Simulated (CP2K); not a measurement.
**CH7B2P (SMILES BPBC), run twice**

Aim: energy and gradient of CH7B2P at PM6.

The calculation is run with CP2K 2026.2.

3 further runs of the same task are left out: 3 set aside as unsound or not needed.

## Step 1: The system as given

CH7B2P has 11 atoms, charge 0, and is taken as a singlet. SMILES: `BPBC`. Geometry: relaxed at GFN2-xTB. This is one conformer, not always the lowest.

Bond lengths: B1–P2 1.794 Å, P2–B3 1.814 Å, B3–C4 1.578 Å, B1–H5 1.169 Å, B1–H6 1.171 Å, P2–H7 1.376 Å, B3–H8 1.172 Å, C4–H9 1.088 Å, C4–H10 1.090 Å, C4–H11 1.090 Å. Some angles: B1–P2–B3 127.5°, P2–B3–C4 120.5°, B1–P2–H7 114.9°, B3–P2–H7 113.4°, P2–B1–H5 120.5°, P2–B1–H6 118.8°, P2–B3–H8 119.3°, C4–B3–H8 120.2°, B3–C4–H9 113.9°, B3–C4–H10 111.0°.

## Step 2: First attempt

Input file molecule.xyz:

```xyz
11

B     -1.362340     1.626890    -0.410260
P      0.370980     1.165720    -0.423400
B      1.082530    -0.469110    -0.087970
C      0.246730    -1.562590     0.684900
H     -1.716840     2.619520    -0.916690
H     -2.127430     0.930150     0.137370
H      1.175820     1.960980    -1.205580
H      2.180090    -0.698410    -0.429990
H     -0.760610    -1.245100     0.946440
H      0.161470    -2.476520     0.097220
H      0.749590    -1.851530     1.607950
```

Input file run.inp:

```
&GLOBAL
   PROJECT run
   RUN_TYPE ENERGY_FORCE
   PRINT_LEVEL MEDIUM
&END GLOBAL

&FORCE_EVAL
   METHOD QS
   &DFT
      CHARGE 0
      MULTIPLICITY 1
      &QS
         METHOD PM6
         EPS_DEFAULT 1.0E-10
         &SE
            &COULOMB
               CUTOFF [angstrom] 50
               RC_RANGE [angstrom] 0
            &END COULOMB
            &EXCHANGE
               CUTOFF [angstrom] 50
               RC_RANGE [angstrom] 0
            &END EXCHANGE
         &END SE
      &END QS
      &POISSON
         PERIODIC NONE
         POISSON_SOLVER ANALYTIC
      &END POISSON
      # self-consistent field
      &SCF
         SCF_GUESS ATOMIC
         EPS_SCF 1.0E-07
         MAX_SCF 4
         ADDED_MOS 4
         &DIAGONALIZATION
            ALGORITHM STANDARD
         &END DIAGONALIZATION
         &MIXING
            METHOD DIRECT_P_MIXING
            ALPHA 0.4
         &END MIXING
      &END SCF
      # extra output
      &PRINT
         &MOMENTS
            PERIODIC F
            REFERENCE COM
            MAX_MOMENT 1
         &END MOMENTS
         &MO ON
            ENERGIES T
            OCCUPATION_NUMBERS T
            NDIGITS 6
            &EACH
               QS_SCF 0
            &END EACH
            ADD_LAST NUMERIC
         &END MO
         &HIRSHFELD OFF
         &END HIRSHFELD
      &END PRINT
   &END DFT
   # atoms, cell and kinds
   &SUBSYS
      # vacuum box
      &CELL
         ABC [angstrom] 20.3 21.1 18.8
         PERIODIC NONE
      &END CELL
      &TOPOLOGY
         COORD_FILE_NAME molecule.xyz
         COORD_FILE_FORMAT XYZ
         &CENTER_COORDINATES
         &END CENTER_COORDINATES
      &END TOPOLOGY
   &END SUBSYS
   # extra output
   &PRINT
      &FORCES ON
      &END FORCES
   &END PRINT
&END FORCE_EVAL
```

Started as:

```
$ OMP_NUM_THREADS=1 cp2k.psmp run.inp > run.out
```

Log:

```text
CP2K| version string:                                       CP2K version 2026.2
 CP2K| Input file name                                                   run.inp

 GLOBAL| Basis set file name                                           BASIS_SET
 GLOBAL| Potential file name                                           POTENTIAL
 GLOBAL| Coordinate file name                                       molecule.xyz
 GLOBAL| Method name                                                        CP2K
 GLOBAL| Project name                                                        run
 GLOBAL| Run type                                                   ENERGY_FORCE
 GLOBAL| FFT library                                                       FFTW3
 GLOBAL| Diagonalization library                                       ScaLAPACK
 GLOBAL| Global print level                                               MEDIUM
 GLOBAL| Total number of message passing processes                             1
 GLOBAL| Number of threads for this process                                    1
 GLOBAL| CPU model name                                                  UNKNOWN

[... 153 lines left out ...]
  Step     Update method      Time    Convergence         Total energy    Change
[... 13 lines left out ...]
  Total energy [eV]:                                         -422.61399369814893

  Atomic reference energy [eV]:                               470.94361490269301
  Heat of formation [kcal/mol]:                              1114.50762978718035

 *******************************************************************************
 *   ___                                                                       *
 *  /   \                                                                      *
 * [ABORT]                                                                     *
 *  \___/     SCF run NOT converged. To continue the calculation regardless,   *
 *    |             please set the keyword IGNORE_CONVERGENCE_FAILURE.         *
 *  O/|                                                                        *
 * /| |                                                                        *
 * / \                                                            qs_scf.F:702 *
 *******************************************************************************

 ===== Routine Calling Stack =====

            4 scf_env_do_scf
            3 qs_energies
            2 qs_forces
            1 CP2K

Program received signal SIGABRT: Process abort signal.

Backtrace for this error:
#0  0x58d79647f957 in ???
#1  0x58d7b6d34cac in __pthread_kill_implementation
#2  0x58d7b6cdbfb7 in raise
#3  0x58d7b6cc5d37 in abort
#4  0x58d796b52d83 in ???
#5  0x58d796b54297 in ???
#6  0x58d797a299ab in ???
#7  0x58d797a33c7b in ???
#8  0x58d7978a555b in ???
#9  0x58d796734d13 in ???
#10  0x58d79652a0cf in ???
#11  0x58d796e0745f in ???
#12  0x58d796e09d0b in ???
#13  0x58d796520db3 in ???
#14  0x58d79651ef13 in ???
#15  0x58d7b6cc6573 in __libc_start_call_main
#16  0x58d7b6cc6657 in __libc_start_main_impl
#17  0x58d79651f06f in ???
#18  0xffffffffffffffff in ???
```

Wall time 0.24 s (1 thread of Arm Neoverse V1, shared host).

## Step 3: Reading the log

The run stopped without converging.

The log says `\___/     SCF run NOT converged. To continue the calculation regardless,`. Cause: few scf steps. Among its listed settings the sound run differs in this, and the input shows the rest: iteration cap 150 in place of 4.

## Step 4: Try two

molecule.xyz is that of step 2.

Input file calc.inp:

```
&FORCE_EVAL
  METHOD Quickstep
  &DFT
    CHARGE 0
    MULTIPLICITY 1
    &QS
      METHOD PM6
      EPS_DEFAULT 1.0E-10
      &SE
        &COULOMB
          CUTOFF [angstrom] 50
          RC_RANGE [angstrom] 0
        &END COULOMB
        &EXCHANGE
          CUTOFF [angstrom] 50
          RC_RANGE [angstrom] 0
        &END EXCHANGE
      &END SE
    &END QS
    &POISSON
      PERIODIC NONE
      POISSON_SOLVER ANALYTIC
    &END POISSON
    &SCF
      SCF_GUESS ATOMIC
      EPS_SCF 1.0E-07
      MAX_SCF 150
      ADDED_MOS 4
      &DIAGONALIZATION
        ALGORITHM STANDARD
      &END DIAGONALIZATION
      &MIXING
        METHOD DIRECT_P_MIXING
        ALPHA 0.4
      &END MIXING
    &END SCF
    &PRINT
      &MOMENTS
        PERIODIC F
        REFERENCE COM
        MAX_MOMENT 1
      &END MOMENTS
      &MO ON
        ENERGIES T
        OCCUPATION_NUMBERS T
        NDIGITS 6
        &EACH
          QS_SCF 0
        &END EACH
        ADD_LAST NUMERIC
      &END MO
      &HIRSHFELD OFF
      &END HIRSHFELD
    &END PRINT
  &END DFT
  &SUBSYS
    &CELL
      ABC [angstrom] 20.3 21.1 18.8
      PERIODIC NONE
    &END CELL
    &TOPOLOGY
      COORD_FILE_NAME molecule.xyz
      COORD_FILE_FORMAT XYZ
      &CENTER_COORDINATES
      &END CENTER_COORDINATES
    &END TOPOLOGY
  &END SUBSYS
  &PRINT
    &FORCES ON
    &END FORCES
  &END PRINT
&END FORCE_EVAL

&GLOBAL
  PROJECT calc
  RUN_TYPE ENERGY_FORCE
  PRINT_LEVEL MEDIUM
&END GLOBAL
```

Started as:

```
$ OMP_NUM_THREADS=1 cp2k.psmp calc.inp > calc.out
```

Log:

```text
CP2K| version string:                                       CP2K version 2026.2
[...]
 GLOBAL| Method name                                                        CP2K
[...]
 GLOBAL| Run type                                                   ENERGY_FORCE
[...]
                             - Atoms:                                         11
[...]
                             - Spherical basis functions:                     28
[...]
 Number of electrons:                                                         22
[...]
     1 P_Mix/Diag. 0.40E+00    0.0     0.78270430       -11.0485965377 -1.10E+01
[...]
    19 DIIS/Diag.  0.18E-07    0.0     0.00000007       -17.1930624208 -8.53E-14
  *** SCF run converged in    19 steps ***
  Core-core repulsion energy [eV]:                           1124.25604492003595
  Core Hamiltonian energy [eV]:                              -721.45742222909519
  Two-electron integral energy [eV]:                        -1741.29128778594804
  Electronic energy [eV]:                                   -1592.10306612206909
  Total energy [eV]:                                         -467.84702120203320
  Atomic reference energy [eV]:                               470.94361490269301
  Heat of formation [kcal/mol]:                                71.40915280775671
[...]
 SE_DIPOLE| Moment [Debye]         -0.92633045       0.28850479       0.35680920
 SE_DIPOLE| Derivative [a.u.]       0.00000000       0.00000000       0.00000000
 ENERGY| Total FORCE_EVAL ( QS ) energy [hartree]            -17.193062420796728
 FORCES| Atomic forces [hartree/bohr]
 FORCES|   Atom     x               y               z               |f|
 FORCES|      1 -5.54458725E-02  9.02741589E-03  4.30432218E-03   5.63406266E-02
 FORCES|      2  1.64876921E-02  2.85040729E-02  1.41260972E-03   3.29593937E-02
 FORCES|      3  1.11271381E-02 -7.07897689E-02  2.39618222E-02   7.55590730E-02
 FORCES|      4  1.24663804E-03  6.80594038E-03 -3.89413672E-03   7.93972491E-03
 FORCES|      5 -2.84497684E-03  9.70363350E-03 -4.62853277E-03   1.11210482E-02
 FORCES|      6 -8.39888682E-03 -5.76103895E-03  4.70140661E-03   1.12175797E-02
 FORCES|      7  2.55403592E-02  2.47586381E-02 -2.21427945E-02   4.18999219E-02
 FORCES|      8  9.83360324E-03 -3.02210279E-03 -2.61571521E-03   1.06148398E-02
 FORCES|      9 -2.55414307E-03 -2.99983248E-04  1.10414630E-03   2.79870967E-03
 FORCES|     10  1.41069660E-03 -5.93247141E-04 -3.78749191E-03   4.08498495E-03
 FORCES|     11  3.59775201E-03  1.66644024E-03  1.58436409E-03   4.26978362E-03
 FORCES| Sum     1.24900090E-16  1.04083409E-16 -1.52655666E-16
 FORCES| Total atomic force                                       2.23018252E-16
[...]
```

It took 0.3 s on 1 thread of Arm Neoverse V1, shared host.

## Step 5: Outcome

At PM6:

```
                                 quantity          value
                             total energy   -17.19306 Eh
                            dipole moment         1.03 D
                              HOMO energy       -9.68 eV
                              LUMO energy       -0.90 eV
                            HOMO–LUMO gap        8.78 eV
heat of formation at this unrelaxed shape  71.4 kcal/mol
                 largest force on an atom     3.885 eV/Å
```

What this shows: The largest force is 3.89 eV/Å: the shape isn't a stationary point for this species at this level.
